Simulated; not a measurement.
# YZn (CsCl type): the equilibrium volume

At what volume is YZn (CsCl type) free of pressure?

Program: an electronic-structure code. Level of theory: DFT PBE, scalar-relativistic, plane waves, PAW. These are calculated values, not measurements.

### Step 1. The structure to begin with

It takes space group Pm-3m (No. 221, cubic). Conventional cell: a = 3.589 Å, b = 3.589 Å, c = 3.589 Å, α = 90.00°, β = 90.00°, γ = 90.00°. Y (site symmetry m-3m) has 8 Zn at 3.11 Å as nearest neighbours. Around Zn (site symmetry m-3m) lie 8 Y at 3.11 Å.

Structure file:

```
Y Zn
1.0
     3.58888    0.00000    0.00000
     0.00000    3.58888    0.00000
     0.00000    0.00000    3.58888
Y Zn
1 1
Direct
  0.00000 0.00000 0.00000
  0.50000 0.50000 0.50000
```

### Step 2. At the starting volume

The input, input.yaml:

```yaml
crystal:
  lattice:
    - [3.5888822129, 0.0, 0.0]
    - [0.0, 3.5888822129, 0.0]
    - [0.0, 0.0, 3.5888822129]
  atoms:
    - { symbol: "Y", position: [0.0, 0.0, 0.0] }
    - { symbol: Zn, position: [0.5, 0.5, 0.5] }
basis:
  ecutwfc: 420
  ecutrho_ratio: 4
kpoints:
  mp_grid: { grid: [10, 10, 10] }
hamiltonian:
  xc: pbe
scf:
  occupations: { method: gaussian, width: 0.05 }
output:
  forces: true
  stress: true
  eigenvalues: true
```

Started as:

```sh
$ dft run input.yaml --threads 8 --pin off --max-ram 15360MiB --backend cpu --events-out ev --progress --plain --runs-dir out
```

The program printed, cut to the lines that bear on the results:

```text
Warning: RAYON_NUM_THREADS=8 ignored (pool sized by the plan → 8); use --threads N
[...]
Pseudopotentials: kind: paw
Pseudopotential: Y, paw, valence charge 11, recommended cutoff 420 eV (normal), Y.paw
Pseudopotential: Zn, paw, valence charge 12, recommended cutoff 420 eV (normal), Zn.paw
Functional definition: PBE
[...]
Crystal: 2 atoms, lattice volume = 46.225 Å³
Basis set: ecut = 420 eV, 895 PW (Γ), exchange–correlation on 48×48×48 points (8 copies of the dense FFT grid, shifted against one another)
Bands: 16, of which v1, the nominal top of the filled ones, is band 12 counted from 1 (11 counted from 0)
Symmetry: 48 space group operations
Space group: Pm-3m (ITA 221), of the structure as read, at distance tolerance 3.6e-5 Å
k-points: 56 of 1000
[...]
SCF iter   1: F=—  HF=-7168.432696 eV  |F-HF|=—  |Δ(HF+E_count)|=         —  Δρ=1.57e-3  dr2=9.09e-4  ethr=1.77e-3  ⟨swp⟩=5.7  Hψ=4343  notcnv=0
[...]
SCF iter   6: F=-7168.432003 eV  HF=-7168.432003 eV  |F-HF|=5.21e-8  |Δ(HF+E_count)|=   1.34e-7  Δρ=1.13e-5  dr2=5.23e-8  ethr=4.35e-10  ⟨swp⟩=5.4  Hψ=3411  notcnv=0
[...]
SCF converged after 6 iterations
Free energy (F): -7168.432003 eV
[...]
E sigma→0 (E₀):  -7168.429752 eV
Entropy (-TS):   -0.004503 eV (-2.251 meV/atom)
Fermi energy:    10.205455 eV
[...]
--- Forces (eV/Å), atoms counted from 1 ---
  atom   1  Y     -0.00000000     0.00000000    -0.00000000
  atom   2  Zn     0.00000000     0.00000000     0.00000000
[...]
--- Stress (GPa, compression-positive) ---
       -0.437289       0.000000       0.000000
        0.000000      -0.437289       0.000000
        0.000000       0.000000      -0.437289
  P = ⅓ Tr σ = -0.4373 GPa (-4.373 kbar)
--- Band table (eV; the first three rows and the last of 56) ---
  k-point 0: bands = ["-32.5693", "-12.4307", "-12.4307", "-12.4307", "3.2009", "3.2009", "3.2555", "3.3879", "3.3879", "3.3879", "10.1770", "10.1770", "14.3819", "14.3819", "14.3819", "14.8497"]
[...]
```

It took 0.99 s on 8 threads of Arm Neoverse V1, shared host; peak memory 0.38 GiB.

This gives: volume 23.113 Å³/atom, pressure -0.44 GPa, metallic.

### Step 3. Volume 23.020 Å³/atom

Edit input.yaml of step 2 so:

```diff
@@ -2,5 +2,5 @@
   lattice:
-    - [3.5888822129, 0.0, 0.0]
-    - [0.0, 3.5888822129, 0.0]
-    - [0.0, 0.0, 3.5888822129]
+    - [3.5840906422, 0.0, 0.0]
+    - [0.0, 3.5840906422, 0.0]
+    - [0.0, 0.0, 3.5840906422]
   atoms:
```

Started as:

```sh
$ dft run input.yaml --threads 8 --pin off --max-ram 15360MiB --backend cpu --events-out ev --progress --plain --runs-dir out
```

The program printed, cut to the lines that bear on the results:

```text
Warning: RAYON_NUM_THREADS=8 ignored (pool sized by the plan → 8); use --threads N
[...]
[... 4 set-up lines as earlier in the session ...]
[...]
Crystal: 2 atoms, lattice volume = 46.040 Å³
Basis set: ecut = 420 eV, 895 PW (Γ), exchange–correlation on 48×48×48 points (8 copies of the dense FFT grid, shifted against one another)
Bands: 16, of which v1, the nominal top of the filled ones, is band 12 counted from 1 (11 counted from 0)
[... 2 set-up lines as earlier in the session ...]
k-points: 56 of 1000
[...]
SCF iter   1: F=—  HF=-7168.433076 eV  |F-HF|=—  |Δ(HF+E_count)|=         —  Δρ=1.57e-3  dr2=8.98e-4  ethr=1.77e-3  ⟨swp⟩=5.7  Hψ=4340  notcnv=0
[...]
SCF iter   6: F=-7168.432370 eV  HF=-7168.432370 eV  |F-HF|=6.24e-8  |Δ(HF+E_count)|=   1.42e-7  Δρ=1.24e-5  dr2=6.23e-8  ethr=4.35e-10  ⟨swp⟩=5.5  Hψ=3506  notcnv=0
[...]
SCF converged after 6 iterations
Free energy (F): -7168.432370 eV
[...]
E sigma→0 (E₀):  -7168.430096 eV
Entropy (-TS):   -0.004549 eV (-2.274 meV/atom)
Fermi energy:    10.254307 eV
[...]
--- Forces (eV/Å), atoms counted from 1 ---
  atom   1  Y     -0.00000000    -0.00000000     0.00000000
  atom   2  Zn     0.00000000     0.00000000     0.00000000
[...]
--- Stress (GPa, compression-positive) ---
       -0.200170       0.000000       0.000000
        0.000000      -0.200170       0.000000
        0.000000       0.000000      -0.200170
  P = ⅓ Tr σ = -0.2002 GPa (-2.002 kbar)
--- Band table (eV; the first three rows and the last of 56) ---
  k-point 0: bands = ["-32.5072", "-12.3682", "-12.3682", "-12.3682", "3.2439", "3.2439", "3.2911", "3.4331", "3.4331", "3.4331", "10.2248", "10.2248", "14.4496", "14.4496", "14.4496", "14.9148"]
[...]
```

It took 0.45 s on 8 threads of Arm Neoverse V1, shared host; peak memory 0.38 GiB.

Result: volume 23.020 Å³/atom, pressure -0.20 GPa, metallic.

### Step 4. Next volume: 22.944 Å³/atom

Edit input.yaml of step 3 so:

```diff
@@ -2,5 +2,5 @@
   lattice:
-    - [3.5840906422, 0.0, 0.0]
-    - [0.0, 3.5840906422, 0.0]
-    - [0.0, 0.0, 3.5840906422]
+    - [3.580116785, 0.0, 0.0]
+    - [0.0, 3.580116785, 0.0]
+    - [0.0, 0.0, 3.580116785]
   atoms:
```

Started as:

```sh
$ dft run input.yaml --threads 8 --pin off --max-ram 15360MiB --backend cpu --events-out ev --progress --plain --runs-dir out
```

The program printed, cut to the lines that bear on the results:

```text
Warning: RAYON_NUM_THREADS=8 ignored (pool sized by the plan → 8); use --threads N
[...]
[... 4 set-up lines as earlier in the session ...]
[...]
Crystal: 2 atoms, lattice volume = 45.887 Å³
Basis set: ecut = 420 eV, 895 PW (Γ), exchange–correlation on 48×48×48 points (8 copies of the dense FFT grid, shifted against one another)
Bands: 16, of which v1, the nominal top of the filled ones, is band 12 counted from 1 (11 counted from 0)
[... 2 set-up lines as earlier in the session ...]
k-points: 56 of 1000
[...]
SCF iter   1: F=—  HF=-7168.433158 eV  |F-HF|=—  |Δ(HF+E_count)|=         —  Δρ=1.57e-3  dr2=8.95e-4  ethr=1.77e-3  ⟨swp⟩=5.7  Hψ=4328  notcnv=0
[...]
SCF iter   6: F=-7168.432466 eV  HF=-7168.432466 eV  |F-HF|=6.92e-8  |Δ(HF+E_count)|=   1.43e-7  Δρ=1.33e-5  dr2=6.95e-8  ethr=4.35e-10  ⟨swp⟩=5.7  Hψ=3596  notcnv=0
[...]
SCF converged after 6 iterations
Free energy (F): -7168.432466 eV
[...]
E sigma→0 (E₀):  -7168.430172 eV
Entropy (-TS):   -0.004588 eV (-2.294 meV/atom)
Fermi energy:    10.295040 eV
[...]
--- Forces (eV/Å), atoms counted from 1 ---
  atom   1  Y     -0.00000000     0.00000000     0.00000000
  atom   2  Zn     0.00000000     0.00000000     0.00000000
[...]
--- Stress (GPa, compression-positive) ---
       -0.000710      -0.000000       0.000000
        0.000000      -0.000710       0.000000
       -0.000000       0.000000      -0.000710
  P = ⅓ Tr σ = -0.0007 GPa (-0.007 kbar)
--- Band table (eV; the first three rows and the last of 56) ---
  k-point 0: bands = ["-32.4554", "-12.3161", "-12.3161", "-12.3161", "3.2797", "3.2797", "3.3208", "3.4708", "3.4708", "3.4708", "10.2646", "10.2646", "14.5061", "14.5061", "14.5061", "14.9690"]
[...]
```

Wall time 0.45 s (8 threads of Arm Neoverse V1, shared host); peak memory 0.38 GiB.

In short: volume 22.944 Å³/atom, pressure 0.00 GPa, no gap.

### Step 5. The volume search in one table

| step | level | mesh | relaxed | volume (Å³/atom) | pressure (GPa) |
| --- | --- | --- | --- | --- | --- |
| 2 | PBE | 10×10×10 | nothing | 23.113 | -0.44 |
| 3 | PBE | 10×10×10 | nothing | 23.020 | -0.20 |
| 4 | PBE | 10×10×10 | nothing | 22.944 | 0.00 |

The cell before and after:

| cell as typed | before | after | change |
| --- | --- | --- | --- |
| a (Å) | 3.589 | 3.580 | -0.2 % |
| b (Å) | 3.589 | 3.580 | -0.2 % |
| c (Å) | 3.589 | 3.580 | -0.2 % |
| volume (Å³/atom) | 23.113 | 22.944 | -0.7 % |
| shortest distance (Å) | 3.108 | 3.100 | -0.2 % |
| space group | Pm-3m | Pm-3m | same |

### Step 6. Results

| quantity | value |
| --- | --- |
| volume | 22.944 Å³/atom |
| pressure | 0.00 GPa |
| conventional cell | a = 3.580 Å, b = 3.580 Å, c = 3.580 Å, α = 90.00°, β = 90.00°, γ = 90.00° |
| gap on the mesh | none (metal) |

From the first run shown, the volume went from 23.11 to 22.94 Å³/atom (-0.7 %) in 3 runs, where the pressure is zero within 0.01 GPa.
